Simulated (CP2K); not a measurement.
**SiCNCl2 (SMILES N#C[Si](Cl)Cl) at PM3**

What is the energy change on altering one bond length of SiCNCl2 at PM3? 

Program for the calculation: CP2K 2026.2.

9 further runs of the same task are left out: 6 that didn't finish, 3 set aside as unsound or not needed. Runs told in other sessions of the task aren't counted.

### 1 The structure to begin with

SiCNCl2: 5 atoms, total charge 0, spin state doublet. SMILES: `N#C[Si](Cl)Cl`. The coordinates come from a PBE0-D4/def2-TZVP relaxation.

Bond lengths: N1–C2 1.153 Å, C2–Si3 1.837 Å, Si3–Cl4 2.030 Å, Si3–Cl5 2.030 Å. Angles: N1–C2–Si3 173.8°, C2–Si3–Cl4 108.0°, C2–Si3–Cl5 108.0°, Cl4–Si3–Cl5 112.0°.

### 2 The energy at PM3

job.inp

```
&GLOBAL
   PROJECT job
   RUN_TYPE ENERGY
   PRINT_LEVEL MEDIUM
&END GLOBAL

&FORCE_EVAL
   METHOD Quickstep
   &DFT
      MULTIPLICITY 2
      UKS T
      &QS
         METHOD PM3
         EPS_DEFAULT 1.0E-10
         &SE
            &COULOMB
               CUTOFF [angstrom] 50
               RC_RANGE [angstrom] 0
            &END COULOMB
            &EXCHANGE
               CUTOFF [angstrom] 50
               RC_RANGE [angstrom] 0
            &END EXCHANGE
         &END SE
      &END QS
      &POISSON
         PERIODIC NONE
         POISSON_SOLVER ANALYTIC
      &END POISSON
      &SCF
         SCF_GUESS ATOMIC
         EPS_SCF 1.0E-06
         MAX_SCF 100
         &DIAGONALIZATION
            ALGORITHM STANDARD
         &END DIAGONALIZATION
         &MIXING
            METHOD DIRECT_P_MIXING
            ALPHA 0.4
         &END MIXING
      &END SCF
      &PRINT
         &MOMENTS
            PERIODIC F
            REFERENCE COM
            MAX_MOMENT 1
         &END MOMENTS
         &MO ON
            ENERGIES T
            OCCUPATION_NUMBERS T
            NDIGITS 6
            &EACH
               QS_SCF 0
            &END EACH
            ADD_LAST NUMERIC
         &END MO
         &HIRSHFELD OFF
         &END HIRSHFELD
      &END PRINT
   &END DFT
   ! structure
   &SUBSYS
      ! vacuum box
      &CELL
         ABC 13.2 13.5 12.5
         PERIODIC NONE
      &END CELL
      &COORD
         UNIT bohr
         N      2.2706949    -2.4968951     2.8223060
         C      1.2846358    -1.3435953     1.2578017
         Si    -0.0374166     0.3441191    -1.4736084
         Cl    -3.6904461    -0.7507882    -1.8857577
         Cl     0.2666404     4.1078866    -0.7989762
      &END COORD
      &TOPOLOGY
         &CENTER_COORDINATES
         &END CENTER_COORDINATES
      &END TOPOLOGY
   &END SUBSYS
&END FORCE_EVAL
```

Launch:

```bash
$ OMP_NUM_THREADS=1 cp2k.psmp -i job.inp > job.out 2>&1
```

The program printed:

```text
CP2K| version string:                                       CP2K version 2026.2
[...]
 GLOBAL| Method name                                                        CP2K
[...]
 GLOBAL| Run type                                                         ENERGY
[...]
                             - Atoms:                                          5
[...]
                             - Spherical basis functions:                     20
[...]
 Number of electrons:                                                         14
[...]
     1 P_Mix/Diag. 0.40E+00    0.0     0.40835695       -31.9819382141 -3.20E+01
[...]
    22 DIIS/Diag.  0.24E-06    0.0     0.00000076       -36.3116924024 -5.61E-12
  *** SCF run converged in    22 steps ***
  Core-core repulsion energy [eV]:                           1331.87061612925299
  Core Hamiltonian energy [eV]:                             -1513.06589683996754
  Two-electron integral energy [eV]:                        -1613.79223946679667
  Electronic energy [eV]:                                   -2319.96201657336587
  Total energy [eV]:                                         -988.09140044411311
  Atomic reference energy [eV]:                               986.54692252785776
  Heat of formation [kcal/mol]:                               -35.61650968500629
[...]
 SE_DIPOLE| Moment [Debye]         -0.05648628      -0.43469919       2.14871130
 SE_DIPOLE| Derivative [a.u.]       0.00000000       0.00000000       0.00000000
 ENERGY| Total FORCE_EVAL ( QS ) energy [hartree]            -36.311692402444386
[...]
```

Wall time 0.24 s (1 thread of Arm Neoverse V2, shared host).

### 3 The distorted shape, same level

qs.inp

```
&FORCE_EVAL
    METHOD QS
    &DFT
        MULTIPLICITY 2
        UNRESTRICTED_KOHN_SHAM T
        &QS
            METHOD PM3
            EPS_DEFAULT 1.0E-10
            &SE
                &COULOMB
                    CUTOFF [angstrom] 50
                    RC_RANGE [angstrom] 0
                &END COULOMB
                &EXCHANGE
                    CUTOFF [angstrom] 50
                    RC_RANGE [angstrom] 0
                &END EXCHANGE
            &END SE
        &END QS
        ! no periodic images
        &POISSON
            PERIODIC NONE
            POISSON_SOLVER ANALYTIC
        &END POISSON
        ! self-consistent field
        &SCF
            SCF_GUESS ATOMIC
            EPS_SCF 1.0E-06
            MAX_SCF 40
            &OT
                MINIMIZER CG
                PRECONDITIONER FULL_SINGLE_INVERSE
            &END OT
            &OUTER_SCF
                EPS_SCF 1.0E-06
                MAX_SCF 10
            &END OUTER_SCF
        &END SCF
        &PRINT
            &MOMENTS
                PERIODIC F
                REFERENCE COM
                MAX_MOMENT 1
            &END MOMENTS
            &MO_CUBES
                NLUMO 3
                NHOMO -1
                WRITE_CUBE F
            &END MO_CUBES
            &HIRSHFELD OFF
            &END HIRSHFELD
        &END PRINT
    &END DFT
    ! structure
    &SUBSYS
        ! vacuum box
        &CELL
            ABC 13.4 13.8 12.9
            PERIODIC NONE
        &END CELL
        &COORD
            UNIT bohr
            N      2.7637339    -3.0735564     3.6045732
            C      1.2846358    -1.3435953     1.2578017
            Si    -0.0374166     0.3441191    -1.4736084
            Cl    -3.6904461    -0.7507882    -1.8857577
            Cl     0.2666404     4.1078866    -0.7989762
        &END COORD
        &TOPOLOGY
            &CENTER_COORDINATES
            &END CENTER_COORDINATES
        &END TOPOLOGY
    &END SUBSYS
&END FORCE_EVAL

&GLOBAL
    PROJECT_NAME qs
    RUN_TYPE ENERGY
    PRINT_LEVEL MEDIUM
&END GLOBAL
```

Launch:

```bash
$ OMP_NUM_THREADS=1 cp2k.psmp qs.inp > qs.out
```

The program printed:

```text
CP2K| version string:                                       CP2K version 2026.2
[...]
 GLOBAL| Method name                                                        CP2K
[...]
 GLOBAL| Run type                                                         ENERGY
[...]
                             - Atoms:                                          5
[...]
                             - Spherical basis functions:                     20
[...]
 Number of electrons:                                                         14
[...]
     1 OT CG       0.80E-01    0.0     0.21504265       -32.2640043973 -3.23E+01
[...]
    22 OT CG       0.26E+00    0.0     0.00000090       -36.0483160496 -2.07E-10
  *** SCF run converged in    22 steps ***
  Core-core repulsion energy [eV]:                           1250.17252108225648
  Core Hamiltonian energy [eV]:                             -1492.93719393810466
  Two-electron integral energy [eV]:                        -1476.31978510284830
  Electronic energy [eV]:                                   -2231.09708648952846
  Total energy [eV]:                                         -980.92456540727210
  Atomic reference energy [eV]:                               986.54692252785776
  Heat of formation [kcal/mol]:                               129.65464557979723
[...]
 SE_DIPOLE| Moment [Debye]         -0.23224106      -0.23714493       1.90552066
 SE_DIPOLE| Derivative [a.u.]       0.00000000       0.00000000       0.00000000
 *** WARNING in qs_scf_post_se.F:140 :: Printing of MO cube files not ***
 *** implemented for Semi-Empirical method.                           ***
 ENERGY| Total FORCE_EVAL ( QS ) energy [hartree]            -36.048316049568669
[...]
```

It took 1.6 s on 1 thread of Arm Neoverse V2, shared host.

### 4 Outcome

At PM3:

| quantity | value |
| --- | --- |
| first shape: total energy | -36.31169 Eh |
| first shape: dipole moment | 2.19 D |
| first shape: HOMO energy (highest over α and β) | -8.78 eV |
| first shape: heat of formation | -35.6 kcal/mol |
| distorted shape: total energy | -36.04832 Eh |
| distorted shape: dipole moment | 1.93 D |
| distorted shape: heat of formation | 129.7 kcal/mol |
| energy change with the N1–C2 bond stretched from 1.153 to 1.730 Å | 7.167 eV |

**Reading.** With the N1–C2 bond stretched from 1.153 to 1.730 Å the energy rises by 7.17 eV (165 kcal/mol). The first shape isn't relaxed at this level, so the change isn't measured from a minimum.
